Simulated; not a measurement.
# Zr3SiO8: the cell at several levels of theory, part 2 of 3

The system is Zr3SiO8 (tetragonal host), a generated structure that needn't be the ground state.

Plane waves. Earlier steps stand in the parts before.

## (3) Relaxation with r2SCAN

Start: the result of step 2.

File input.yaml:

```yaml
crystal:
  lattice:
    - [3.4679573485, 0.0, 0.0]
    - [0.0, 7.1412504156, 0.0]
    - [0.0, 0.0, 5.4654113415]
  atoms:
    - { symbol: Zr, position: [0.0, 0.0, 0.0242948561] }
    - { symbol: Zr, position: [0.5, 0.242870806, 0.5095025062] }
    - { symbol: O, position: [0.5, 0.0, 0.729895357] }
    - { symbol: O, position: [0.5, 0.0, 0.2118705975] }
    - { symbol: O, position: [0.0, 0.2347669729, 0.3231253545] }
    - { symbol: O, position: [0.0, 0.2843510134, 0.842310512] }
    - { symbol: Si, position: [0.0, 0.5, -0.0246406898] }
    - { symbol: Zr, position: [0.5, 0.757129194, 0.5095025062] }
    - { symbol: O, position: [0.5, 0.5, 0.6093835208] }
    - { symbol: O, position: [0.5, 0.5, 0.0993196131] }
    - { symbol: O, position: [0.0, 0.7652330271, 0.3231253545] }
    - { symbol: O, position: [0.0, 0.7156489866, 0.842310512] }
kpoints:
  mp_grid: { grid: [6, 4, 4] }
hamiltonian:
  xc: r2scan
scf:
  occupations: { method: fermi_dirac, width: 0.02 }
relax:
  f_tol: 0.005
  cell: {}
```

What it wrote:

```text
Engine: dft, x86_64-unknown-linux-gnu
Pseudopotentials: kind: paw
Pseudopotential: Zr, paw, valence charge 12, recommended cutoff 500 eV (meta_gga), Zr.paw
Pseudopotential: O, paw, valence charge 6, recommended cutoff 500 eV (meta_gga), O.paw
Pseudopotential: Si, paw, valence charge 4, recommended cutoff 500 eV (meta_gga), Si.paw
Functional definition: r2SCAN
  parameter k0 = 0.174
  parameter k1 = 0.065
  parameter a1 = 4.9479
  exchange = r2scan_x(k0 = k0, k1 = k1, a1 = a1)
  correlation = r2scan_c
Crystal: 12 atoms, lattice volume = 135.354 Å³
Basis set: ecut = 500 eV, 3445 PW (Γ), exchange–correlation on 108×216×160 points (64 copies of the dense FFT grid, shifted against one another)
Bands: 56, of which v1, the nominal top of the filled ones, is band 44 counted from 1 (43 counted from 0)
Symmetry: 4 space group operations
Space group: Pmm2 (ITA 25), of the structure as read, at distance tolerance 5.1e-5 Å
k-points: 36 of 96 (time reversal used)
Non-local potential: Zr, projectors of the file, l = 0: 3, l = 1: 2, l = 2: 2, l = 3: 2
Non-local potential: O, projectors of the file, l = 0: 2, l = 1: 2, l = 2: 1
Non-local potential: Si, projectors of the file, l = 0: 2, l = 1: 2, l = 2: 2
PAW form: soft (Blöchl's): semilocal exchange-correlation on the pseudo side does not see the compensation charge
PAW frozen core: Zr, regenerated for the run's functional (the file was generated under x = pbe(κ = 0.804, μ = 0.2195149727645171), c = pbe(β = 0.06672455060314922))
PAW frozen core: O, regenerated for the run's functional (the file was generated under x = pbe(κ = 0.804, μ = 0.2195149727645171), c = pbe(β = 0.06672455060314922))
PAW frozen core: Si, regenerated for the run's functional (the file was generated under x = pbe(κ = 0.804, μ = 0.2195149727645171), c = pbe(β = 0.06672455060314922))
PAW one-centre angular grid: Zr, 590 points (default); XC on 160 Gauss nodes
PAW one-centre angular grid: O, 302 points (default); XC on 160 Gauss nodes
PAW one-centre angular grid: Si, 302 points (default); XC on 160 Gauss nodes
Initial density: superposition of atomic densities (neutral atoms: chi_scale 0, normalization atom), corrected by the library's trained network
Initial wavefunctions: pseudopotential atomic-orbital guess
Functional: x = r2scan, c = r2scan; τ floored in thin density (d = 2e-4 eV/Å³)
SCF iter   1: F=—  HF=-17791.264456 eV  |F-HF|=—  |Δ(HF+E_count)|=         —  Δρ=1.41e-2  dr2=3.22e-1  dr2_τ=7.64e-1  ethr=1.77e-3  ⟨swp⟩=6.3  Hψ=7554  notcnv=0  defer=12
preconditioner: auto → Resta (q_TF=auto, 2.539 Å⁻¹)  ε∞=3.8  [insulator: Δε(μ)=3.642 eV  Ē_g=17.230 eV  σ=0.020 eV  W_gap=1.00  n_scr=42 (ndim 8)  ℏωp=28.9 eV  f_vac=0.009  D(μ)=0.00/eV (n_scr^D=0)  ε∞_Penn≈3.8]
SCF iter   2: F=—  HF=-17791.484482 eV  |F-HF|=—  |Δ(HF+E_count)|=   2.20e-1  Δρ=6.70e-3  dr2=3.17e-2  dr2_τ=1.09e-2  ethr=3.66e-4  ⟨swp⟩=2.0  Hψ=3668  notcnv=0  defer=189
SCF iter   3: F=—  HF=-17791.482842 eV  |F-HF|=—  |Δ(HF+E_count)|=   1.64e-3  Δρ=2.80e-3  dr2=6.86e-3  dr2_τ=7.19e-4  ethr=3.60e-5  ⟨swp⟩=2.2  Hψ=3036  notcnv=0  defer=81
automatic band count: iteration 3 solves 53 bands in place of 56: the levels show a gap, and the empty bands left out lie too high to hold charge; the band table lists the bands solved (type scf.n_extra_bands for more)
SCF iter   4: F=—  HF=-17791.482455 eV  |F-HF|=—  |Δ(HF+E_count)|=   3.87e-4  Δρ=7.00e-4  dr2=4.98e-4  dr2_τ=1.03e-4  ethr=7.80e-6  ⟨swp⟩=2.0  Hψ=3251  notcnv=0  defer=81
SCF iter   5: F=—  HF=-17791.482407 eV  |F-HF|=—  |Δ(HF+E_count)|=   4.71e-5  Δρ=2.32e-4  dr2=5.83e-5  dr2_τ=9.28e-6  ethr=5.66e-7  ⟨swp⟩=2.0  Hψ=2977  notcnv=0  defer=81
SCF iter   6: F=—  HF=-17791.482401 eV  |F-HF|=—  |Δ(HF+E_count)|=   6.29e-6  Δρ=6.42e-5  dr2=4.95e-6  dr2_τ=4.66e-7  ethr=6.62e-8  ⟨swp⟩=2.0  Hψ=2705  notcnv=0  defer=81
SCF iter   7: F=—  HF=-17791.482403 eV  |F-HF|=—  |Δ(HF+E_count)|=   1.65e-6  Δρ=3.54e-5  dr2=1.35e-6  dr2_τ=1.98e-7  ethr=5.62e-9  ⟨swp⟩=2.0  Hψ=2979  notcnv=0  defer=81
SCF iter   8: F=—  HF=-17791.482403 eV  |F-HF|=—  |Δ(HF+E_count)|=   1.85e-7  Δρ=8.50e-6  dr2=1.00e-7  dr2_τ=6.37e-9  ethr=1.14e-10  ⟨swp⟩=3.0  Hψ=8136  notcnv=0
SCF iter   9: F=-17791.482403 eV  HF=-17791.482403 eV  |F-HF|=9.56e-9  |Δ(HF+E_count)|=   1.32e-8  Δρ=3.32e-6  dr2=1.43e-8  dr2_τ=1.16e-9  ethr=1.14e-10  ⟨swp⟩=4.1  Hψ=6324  notcnv=0
SCF 1 converged in 9 iterations: F = -17791.482403 eV  dr2 = 1.43e-8
relax step   1: F+E_penalty+E_count = -17791.48240256 eV  Δ(F+E_penalty+E_count) = +0.000e0 eV  max|allowed force component| = 2.998e-1 eV/Å  Δτ_max = 0.0000 Å  P = -4.536 GPa  Ω = 135.354 Å³  (9 SCF iters, dr2 threshold 1.00e-7 eV, accepted)
Crystal: 12 atoms, lattice volume = 131.943 Å³
Basis set: ecut = 500 eV, 3355 PW (Γ), exchange–correlation on 108×216×160 points (64 copies of the dense FFT grid, shifted against one another)
Initial density: handed on by an earlier stage of this run
Initial wavefunctions: those handed on with the density
iter 1 solved again at ethr=2.69e-5 eV; its pass at ethr=3.10e-3 eV (dr2=2.37e-2 eV) is discarded
SCF iter   1: F=—  HF=-17791.485216 eV  |F-HF|=—  |Δ(HF+E_count)|=         —  Δρ=3.92e-3  dr2=2.46e-2  dr2_τ=8.16e-2  ethr=2.69e-5  ⟨swp⟩=2.2  Hψ=8948  notcnv=0
automatic band count: iteration 1 solves 51 bands in place of 56: the levels show a gap, and the empty bands left out lie too high to hold charge; the band table lists the bands solved (type scf.n_extra_bands for more)
preconditioner: auto → Resta (q_TF=auto, 2.550 Å⁻¹)  ε∞=4.2  [insulator: Δε(μ)=3.419 eV  Ē_g=16.397 eV  σ=0.020 eV  W_gap=1.00  n_scr=42 (ndim 8)  ℏωp=29.3 eV  f_vac=0.006  D(μ)=0.00/eV (n_scr^D=0)  ε∞_Penn≈4.2]
SCF iter   2: F=—  HF=-17791.522463 eV  |F-HF|=—  |Δ(HF+E_count)|=   3.72e-2  Δρ=1.66e-3  dr2=5.49e-3  dr2_τ=3.24e-4  ethr=2.69e-5  ⟨swp⟩=2.3  Hψ=3225  notcnv=0
SCF iter   3: F=—  HF=-17791.521562 eV  |F-HF|=—  |Δ(HF+E_count)|=   9.02e-4  Δρ=5.91e-4  dr2=6.70e-4  dr2_τ=7.86e-5  ethr=6.23e-6  ⟨swp⟩=2.3  Hψ=2962  notcnv=0
SCF iter   4: F=—  HF=-17791.521482 eV  |F-HF|=—  |Δ(HF+E_count)|=   7.97e-5  Δρ=2.36e-4  dr2=6.09e-5  dr2_τ=7.33e-6  ethr=7.61e-7  ⟨swp⟩=2.0  Hψ=2723  notcnv=0
SCF iter   5: F=—  HF=-17791.521488 eV  |F-HF|=—  |Δ(HF+E_count)|=   6.22e-6  Δρ=1.00e-4  dr2=1.09e-5  dr2_τ=2.00e-6  ethr=6.92e-8  ⟨swp⟩=2.0  Hψ=2965  notcnv=0
SCF iter   6: F=-17791.521487 eV  HF=-17791.521488 eV  |F-HF|=2.18e-7  |Δ(HF+E_count)|=   6.54e-7  Δρ=2.71e-5  dr2=7.22e-7  dr2_τ=9.63e-8  ethr=1.36e-9  ⟨swp⟩=3.3  Hψ=8113  notcnv=0
SCF 2 converged in 6 iterations: F = -17791.521487 eV  dr2 = 7.22e-7
relax step   2: F+E_penalty+E_count = -17791.52148732 eV  Δ(F+E_penalty+E_count) = -3.908e-2 eV  max|allowed force component| = 2.256e-1 eV/Å  Δτ_max = 0.0119 Å  P = +0.450 GPa  Ω = 131.943 Å³  energy of the carried Pulay correction = +2.344e-3 eV  (6 SCF iters, dr2 threshold 1.20e-6 eV, accepted)
Crystal: 12 atoms, lattice volume = 132.313 Å³
iter 1 solved again at ethr=3.15e-6 eV; its pass at ethr=3.10e-3 eV (dr2=2.77e-3 eV) is discarded
SCF iter   1: F=—  HF=-17791.523092 eV  |F-HF|=—  |Δ(HF+E_count)|=         —  Δρ=1.47e-3  dr2=2.73e-3  dr2_τ=2.04e-2  ethr=3.15e-6  ⟨swp⟩=2.1  Hψ=8877  notcnv=0
automatic band count: iteration 1 solves 51 bands in place of 56: the levels show a gap, and the empty bands left out lie too high to hold charge; the band table lists the bands solved (type scf.n_extra_bands for more)
preconditioner: auto → Resta (q_TF=auto, 2.549 Å⁻¹)  ε∞=4.2  [insulator: Δε(μ)=3.495 eV  Ē_g=16.375 eV  σ=0.020 eV  W_gap=1.00  n_scr=42 (ndim 8)  ℏωp=29.2 eV  f_vac=0.009  D(μ)=0.00/eV (n_scr^D=0)  ε∞_Penn≈4.2]
SCF iter   2: F=—  HF=-17791.526132 eV  |F-HF|=—  |Δ(HF+E_count)|=   3.04e-3  Δρ=6.77e-4  dr2=4.82e-4  dr2_τ=5.33e-5  ethr=3.10e-6  ⟨swp⟩=2.0  Hψ=3505  notcnv=0
SCF iter   3: F=—  HF=-17791.526135 eV  |F-HF|=—  |Δ(HF+E_count)|=   3.45e-6  Δρ=2.69e-4  dr2=8.16e-5  dr2_τ=1.04e-5  ethr=5.48e-7  ⟨swp⟩=2.0  Hψ=2739  notcnv=0
SCF iter   4: F=—  HF=-17791.526138 eV  |F-HF|=—  |Δ(HF+E_count)|=   2.28e-6  Δρ=6.35e-5  dr2=4.72e-6  dr2_τ=3.77e-7  ethr=9.27e-8  ⟨swp⟩=2.0  Hψ=2720  notcnv=0
SCF iter   5: F=-17791.526139 eV  HF=-17791.526140 eV  |F-HF|=4.22e-7  |Δ(HF+E_count)|=   1.75e-6  Δρ=2.64e-5  dr2=7.77e-7  dr2_τ=1.26e-7  ethr=1.36e-9  ⟨swp⟩=5.0  Hψ=6970  notcnv=0
SCF 3 converged in 5 iterations: F = -17791.526139 eV  dr2 = 7.77e-7
relax step   3: F+E_penalty+E_count = -17791.52613908 eV  Δ(F+E_penalty+E_count) = -4.652e-3 eV  max|allowed force component| = 7.871e-2 eV/Å  Δτ_max = 0.0129 Å  P = +0.022 GPa  Ω = 132.313 Å³  energy of the carried Pulay correction = +2.087e-3 eV  (5 SCF iters, dr2 threshold 1.20e-6 eV, accepted)
[... from here on, the SCF cycles and remarks between the steps are left out ...]
relax step   4: F+E_penalty+E_count = -17791.52701178 eV  Δ(F+E_penalty+E_count) = -8.727e-4 eV  max|allowed force component| = 6.114e-2 eV/Å  Δτ_max = 0.0042 Å  P = -0.098 GPa  Ω = 132.362 Å³  energy of the carried Pulay correction = +2.052e-3 eV  (5 SCF iters, dr2 threshold 3.87e-7 eV, accepted)
relax step   5: F+E_penalty+E_count = -17791.52754723 eV  Δ(F+E_penalty+E_count) = -5.354e-4 eV  max|allowed force component| = 4.638e-2 eV/Å  Δτ_max = 0.0051 Å  P = -0.034 GPa  Ω = 132.341 Å³  energy of the carried Pulay correction = +2.067e-3 eV  (5 SCF iters, dr2 threshold 2.34e-7 eV, accepted)
relax step   6: F+E_penalty+E_count = -17791.52838337 eV  Δ(F+E_penalty+E_count) = -8.361e-4 eV  max|allowed force component| = 1.284e-1 eV/Å  Δτ_max = 0.0363 Å  P = +0.067 GPa  Ω = 132.274 Å³  energy of the carried Pulay correction = +2.114e-3 eV  (7 SCF iters, dr2 threshold 1.34e-7 eV, accepted)
relax step   7: F+E_penalty+E_count = -17791.52940694 eV  Δ(F+E_penalty+E_count) = -1.024e-3 eV  max|allowed force component| = 4.577e-2 eV/Å  Δτ_max = 0.0068 Å  P = +0.027 GPa  Ω = 132.339 Å³  energy of the carried Pulay correction = +2.069e-3 eV  (5 SCF iters, dr2 threshold 1.03e-6 eV, accepted)
relax step   8: F+E_penalty+E_count = -17791.52982154 eV  Δ(F+E_penalty+E_count) = -4.146e-4 eV  max|allowed force component| = 3.731e-2 eV/Å  Δτ_max = 0.0172 Å  P = +0.019 GPa  Ω = 132.401 Å³  energy of the carried Pulay correction = +2.026e-3 eV  (7 SCF iters, dr2 threshold 1.61e-7 eV, accepted)
relax step   9: F+E_penalty+E_count = -17791.53023518 eV  Δ(F+E_penalty+E_count) = -4.136e-4 eV  max|allowed force component| = 2.429e-2 eV/Å  Δτ_max = 0.0035 Å  P = +0.038 GPa  Ω = 132.394 Å³  energy of the carried Pulay correction = +2.031e-3 eV  (5 SCF iters, dr2 threshold 8.70e-8 eV, accepted)
relax step  10: F+E_penalty+E_count = -17791.53036935 eV  Δ(F+E_penalty+E_count) = -1.342e-4 eV  max|allowed force component| = 1.705e-2 eV/Å  Δτ_max = 0.0107 Å  P = +0.053 GPa  Ω = 132.452 Å³  energy of the carried Pulay correction = +1.990e-3 eV  (7 SCF iters, dr2 threshold 6.24e-8 eV, accepted)
relax step  11: F+E_penalty+E_count = -17791.53034483 eV  Δ(F+E_penalty+E_count) = +2.453e-5 eV  max|allowed force component| = 9.143e-3 eV/Å  Δτ_max = 0.0010 Å  P = -0.041 GPa  Ω = 132.511 Å³  energy of the carried Pulay correction = +1.949e-3 eV  (5 SCF iters, dr2 threshold 1.82e-8 eV, accepted)
relax step  12: F+E_penalty+E_count = -17791.53037714 eV  Δ(F+E_penalty+E_count) = -3.232e-5 eV  max|allowed force component| = 1.920e-3 eV/Å  Δτ_max = 0.0010 Å  P = -0.004 GPa  Ω = 132.481 Å³  energy of the carried Pulay correction = +1.970e-3 eV  (5 SCF iters, dr2 threshold 7.72e-9 eV, accepted)
Basis set: ecut = 500 eV, 3377 PW (Γ), exchange–correlation on 100×216×160 points (64 copies of the dense FFT grid, shifted against one another)
Initial wavefunctions: pseudopotential atomic-orbital guess (no wavefunctions were taken with the density)
iter 1 solved again at ethr=9.56e-8 eV; its pass at ethr=3.10e-3 eV (dr2=8.41e-5 eV) is discarded
SCF iter   1: F=—  HF=-17791.528280 eV  |F-HF|=—  |Δ(HF+E_count)|=         —  Δρ=8.34e-5  dr2=8.92e-7  dr2_τ=5.43e-6  ethr=9.56e-8  ⟨swp⟩=3.5  Hψ=13675  notcnv=0
preconditioner: auto → Resta (q_TF=auto, 2.548 Å⁻¹)  ε∞=3.9  [insulator: Δε(μ)=3.469 eV  Ē_g=17.180 eV  σ=0.020 eV  W_gap=1.00  n_scr=42 (ndim 8)  ℏωp=29.2 eV  f_vac=0.010  D(μ)=0.00/eV (n_scr^D=0)  ε∞_Penn≈3.9]
SCF iter   2: F=—  HF=-17791.528403 eV  |F-HF|=—  |Δ(HF+E_count)|=   1.23e-4  Δρ=4.34e-5  dr2=2.64e-7  dr2_τ=3.39e-7  ethr=1.01e-9  ⟨swp⟩=2.4  Hψ=3462  notcnv=0
SCF iter   3: F=—  HF=-17791.528403 eV  |F-HF|=—  |Δ(HF+E_count)|=   5.41e-7  Δρ=1.05e-5  dr2=9.76e-8  dr2_τ=2.29e-8  ethr=3.01e-10  ⟨swp⟩=2.0  Hψ=3388  notcnv=0
SCF iter   4: F=—  HF=-17791.528403 eV  |F-HF|=—  |Δ(HF+E_count)|=   1.91e-8  Δρ=1.77e-6  dr2=2.77e-9  dr2_τ=4.08e-10  ethr=1.11e-10  ⟨swp⟩=2.0  Hψ=2928  notcnv=0
SCF iter   5: F=-17791.528403 eV  HF=-17791.528403 eV  |F-HF|=7.28e-12  |Δ(HF+E_count)|=  7.79e-10  Δρ=3.60e-7  dr2=6.39e-11  dr2_τ=2.41e-11  ethr=1.00e-12  ⟨swp⟩=3.8  Hψ=8602  notcnv=0
SCF 13 converged in 5 iterations: F = -17791.528403 eV  dr2 = 6.39e-11
relax step  13: F+E_penalty+E_count = -17791.52840330 eV  Δ(F+E_penalty+E_count) = +1.974e-3 eV  max|allowed force component| = 1.808e-3 eV/Å  Δτ_max = 0.0000 Å  P = +0.007 GPa  Ω = 132.481 Å³  stress off target by 9.53e-3 GPa  SCF on the basis re-selected at this cell (its energy is not comparable with the rows above)  (5 SCF iters)
basis re-selected at this cell: Δ(F+E_penalty+E_count) = +1.974e-3 eV, ΔP = +0.011 GPa vs the last step (what re-selecting the basis moved, of the pressure what is left beyond the Pulay correction that the steps carried, after the strain that the cell walked since its last selection, with what the two solves' SCF thresholds leave and, on support functions, any second-order correction that the steps lacked; it is no measure of the basis error at this ecutwfc). The dense FFT grid was sized anew with the basis: this SCF ran on 25×54×40 points, the steps before it on 27×54×40, so part of this shift can come from that change (see relax.cell in the input reference). This SCF's stress stands 9.53e-3 GPa from its target on what of the cell is left free (relax.cell.stress_tol is 5.00e-2 GPa) and its largest allowed force component is 1.81e-3 eV/Å (relax.f_tol is 5.00e-3 eV/Å): within both
SCF converged after 5 iterations
Free energy (F): -17791.528403 eV
Harris-Foulkes:  -17791.528403 eV  (|F-HF|=7.28e-12)
Internal energy: -17791.528403 eV  (E = F + TS)
E sigma→0 (E₀):  -17791.528403 eV
Fermi energy:    11.731155 eV
--- Per-component energies (eV) ---
  E_band       = -332.413908
  E_kinetic    = 2471.010368
  E_local      = -4565.853469  (includes V_loc(G=0)·N_el)
  E_nonlocal   = 625.251970
  E_hartree    = 1561.127743
  E_xc         = -1115.676886
  E_vxc        = -1542.468489  (∫ρ·V_xc dr)
  E_paw        = -10709.575671  (= ΣΔE_a)
  E_vpaw       = -536.770158  (= ΣTr[D̂ρ^β])
  E_aug_tail   = 0.008319  (compensation charges beyond the density's cutoff)
  E_vtau       = 94.151824  (kinetic-family band-sum trace: ∫τ·v_τ [+ j·A + Jᵃ·Aᵃ] dr)
  E_ewald      = -6056.994594
  E_core_change = -0.826185  (= ΣΔE_core)
  E_smearing   = -0.000000  (= −TS)
  E_closure    = -0.000000  (closes the sum)
  Σ components = -17791.528403   (vs F -17791.528403, Δ=0.00e0)
--- Forces (eV/Å), atoms counted from 1 ---
  atom   1  Zr     0.00000000     0.00000000    -0.00136939
  atom   2  Zr     0.00000000     0.00179685     0.00057966
  atom   3  O      0.00000000     0.00000000    -0.00177934
  atom   4  O      0.00000000     0.00000000     0.00182023
  atom   5  O      0.00000000    -0.00070900     0.00002962
  atom   6  O      0.00000000    -0.00010680     0.00010108
  atom   7  Si     0.00000000     0.00000000     0.00092535
  atom   8  Zr     0.00000000    -0.00179685     0.00057966
  atom   9  O      0.00000000     0.00000000     0.00043266
  atom  10  O      0.00000000     0.00000000    -0.00130094
  atom  11  O      0.00000000     0.00070900     0.00002962
  atom  12  O      0.00000000     0.00010680     0.00010108
  max |Σ_I F_I| component: 1.49e-4 eV/Å
--- Stress (GPa, compression-positive) ---
        0.006079       0.000000      -0.000000
        0.000000       0.006853      -0.000000
       -0.000000      -0.000000       0.009533
  P = ⅓ Tr σ = 0.0075 GPa (0.075 kbar)
--- Band table (eV; the first three rows and the last of 36) ---
  k-point 0: bands = ["-39.9380", "-38.9885", "-38.9662", "-17.5835", "-17.2546", "-17.1721", "-17.1075", "-16.5556", "-16.5455", "-16.3922", "-16.2773", "-16.2565", "-9.7717", "-8.7307", "-8.5716", "-7.7547", "-7.6545", "-7.5502", "-7.4638", "-6.5814", "3.9827", "4.2314", "4.4661", "4.8312", "4.8769", "4.9142", "5.5963", "5.7430", "6.1025", "6.5250", "6.9276", "7.0797", "7.3141", "7.9141", "7.9995", "8.0623", "8.0788", "8.1421", "8.5576", "8.6626", "8.7119", "9.2726", "9.5708", "9.9685", "13.4519", "14.2971", "14.5897", "14.9323", "15.2541", "15.2879", "16.0355", "16.2183", "16.8988", "17.2671", "17.5590", "18.0496"]
  k-point 1: bands = ["-39.9377", "-38.9888", "-38.9662", "-17.5881", "-17.2742", "-17.1708", "-17.0625", "-16.5971", "-16.5341", "-16.3909", "-16.2787", "-16.2564", "-9.6281", "-8.7376", "-8.5380", "-7.9860", "-7.6799", "-7.6032", "-7.4127", "-6.5349", "4.0064", "4.4469", "4.6926", "4.7231", "5.0783", "5.3119", "5.4618", "5.9649", "6.2598", "6.3809", "6.5989", "6.9088", "7.4933", "7.6577", "7.6648", "7.8851", "8.1284", "8.1999", "8.2587", "8.4852", "8.9658", "9.2933", "9.5314", "9.5829", "13.6141", "14.3321", "14.6032", "14.9714", "15.1737", "15.5764", "16.0197", "16.2774", "16.6327", "17.2859", "17.8663", "18.4589"]
  k-point 2: bands = ["-39.9375", "-38.9890", "-38.9662", "-17.5920", "-17.2927", "-17.1696", "-17.0076", "-16.6593", "-16.5141", "-16.3893", "-16.2801", "-16.2563", "-9.4635", "-8.6597", "-8.5002", "-8.3287", "-7.6659", "-7.6602", "-7.3862", "-6.4977", "4.0531", "4.7007", "4.7902", "4.9848", "5.1379", "5.1825", "6.0219", "6.2644", "6.4130", "6.4868", "6.5774", "6.7659", "6.7687", "6.9175", "7.3135", "7.6260", "8.3177", "8.3727", "8.3887", "8.4638", "8.9474", "9.0983", "9.3050", "9.6036", "13.7642", "14.3734", "14.6301", "15.0018", "15.0512", "15.7939", "15.8322", "16.5338", "16.6868", "17.1642", "17.9004", "18.8499"]
  k-point 35: bands = ["-39.9044", "-38.9463", "-38.9426", "-17.9438", "-17.3975", "-17.2379", "-16.9839", "-16.9075", "-16.8308", "-16.6743", "-16.4037", "-16.3544", "-8.8149", "-8.6114", "-8.2810", "-7.9818", "-7.5453", "-7.0762", "-7.0081", "-6.6754", "2.1462", "4.7153", "4.7716", "5.2276", "5.4538", "5.4857", "5.5771", "6.0523", "6.5647", "6.6648", "6.7876", "6.8602", "6.9060", "7.2781", "7.4977", "8.1948", "8.2515", "8.3005", "8.4219", "8.5567", "8.5802", "8.9693", "9.4951", "9.5603", "14.5296", "14.6976", "15.0720", "15.4122", "15.7711", "15.8566", "15.9751", "16.2287", "16.5258", "17.0153", "17.1368", "17.6964"]
--- Relaxed structure (12 steps of the walk, 12 accepted, 1 SCFs on fresh bases) ---
  F+E_penalty+E_count = -17791.52840330 eV   max|allowed force component| = 1.808e-3 eV/Å   (the final SCF, on the basis selected at the relaxed cell)
  cell:  # Å, volume = 132.4809 Å³
    - [3.4239315570559072, 2.1619278314205746e-18, -5.203360750030048e-34]
    - [4.45186214049235e-18, 7.151711121044363, -1.8416078716794522e-34]
    - [-8.200362345699181e-34, -1.4094372781670467e-34, 5.4102605009800415]
  atoms:
    - { symbol: Zr, position: [1.1738078937839529e-33, -2.9099303945301674e-20, 0.029677752005498225] }
    - { symbol: Zr, position: [0.5, 0.2419221497646188, 0.5145582750228599] }
    - { symbol: O, position: [0.5, -2.909930394530166e-20, 0.7391981307759158] }
    - { symbol: O, position: [0.5, -2.909930394530174e-20, 0.22276419880554288] }
    - { symbol: O, position: [-1.0883777004605342e-19, 0.23571910868094648, 0.3207284088612656] }
    - { symbol: O, position: [-1.7003491056212516e-19, 0.2858385146809223, 0.8383766873082953] }
    - { symbol: Si, position: [-1.3548773892505846e-33, 0.49999999999999994, -0.02808513665521835] }
    - { symbol: Zr, position: [0.5, 0.7580778502353812, 0.5145582750228599] }
    - { symbol: O, position: [0.5, 0.49999999999999994, 0.6000589930037189] }
    - { symbol: O, position: [0.5, 0.49999999999999994, 0.08905931977970134] }
    - { symbol: O, position: [1.0883777004605404e-19, 0.7642808913190533, 0.3207284088612656] }
    - { symbol: O, position: [1.700349105621248e-19, 0.7141614853190777, 0.8383766873082953] }
```

Run time: 36 s. Hardware: 1 × NVIDIA H100 80GB HBM3 with 2 threads of AMD EPYC 7R13 (Zen 3), shared host; peak host memory 1.3 GiB.

The path of the relaxation:

```
step  energy change (meV/atom)  largest force (eV/Å)  pressure (GPa)  volume (Å³/atom)
   1                       0.0                0.2998           -4.54            11.279
   2                      -3.3                0.2256            0.45            10.995
   3                      -3.6                0.0787            0.02            11.026
   4                      -3.7                0.0611           -0.10            11.030
   5                      -3.8                0.0464           -0.03            11.028
   6                      -3.8                0.1284            0.07            11.023
   7                      -3.9                0.0458            0.03            11.028
   8                      -4.0                0.0373            0.02            11.033
   9                      -4.0                0.0243            0.04            11.033
  10                      -4.0                0.0170            0.05            11.038
  11                      -4.0                0.0091           -0.04            11.043
  12                      -4.0                0.0019            0.00            11.040
  13                      -3.8                0.0018            0.01            11.040
```

Step 13 solves the same cell on a plane-wave basis chosen anew, so the energy can jump there without a move.

The table lists every geometry solved, with passes on a fresh basis, whose energies don't compare exactly with the rows above.

|  | before | after | change |
| --- | --- | --- | --- |
| a (Å) | 3.468 | 3.424 | -1.27 % |
| b (Å) | 7.141 | 7.152 | +0.15 % |
| c (Å) | 5.465 | 5.410 | -1.01 % |
| volume (Å³/atom) | 11.279 | 11.040 | -2.12 % |
| shortest distance (Å) | 1.703 | 1.693 | -0.56 % |
| space group | Pmm2 | Pmm2 | same |

(Part 2 of 3 ends here.)
